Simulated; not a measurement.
# ScB2N3: what a guessed cell relaxes into, part 3 of 3

Aim: relax a trial structure of ScB2N3 and see where it ends.

DFT PBE, scalar-relativistic, plane waves, PAW.

**8. Summary of results**

This closing draws on all 3 parts. Changes of volume or cell count from the first structure of part 1.

| quantity | value |
| --- | --- |
| symmetry at the end (tolerance 0.05 Å) | space group P6/mmm (No. 191) |
| conventional cell | a = 4.026 Å, b = 4.026 Å, c = 4.025 Å, α = 90.00°, β = 90.00°, γ = 120.00° |
| volume | 9.42 Å³/atom |
| energy over the elements (uncorrected; H, N, O, F and Cl as molecules) | +1.95 eV/atom |
| gap on the mesh | none (metal) |

**Reading.** The space group P6/mmm (No. 191) is kept, and the volume per atom shrinks by 24.8 % from the first guess. The formation energy is positive, so the separate elements lie lower. No finished test with a distortion of lower symmetry is shown, so the end may be a saddle point. Other magnetic orders were not searched.

Run times: 6 of the runs behind this (inputs of 6 atoms) took 1.7 to 74 s of wall time each (median 16 s), on one thread of Arm Neoverse N1. The hosts were shared, so the times are rough. The program was a development build.
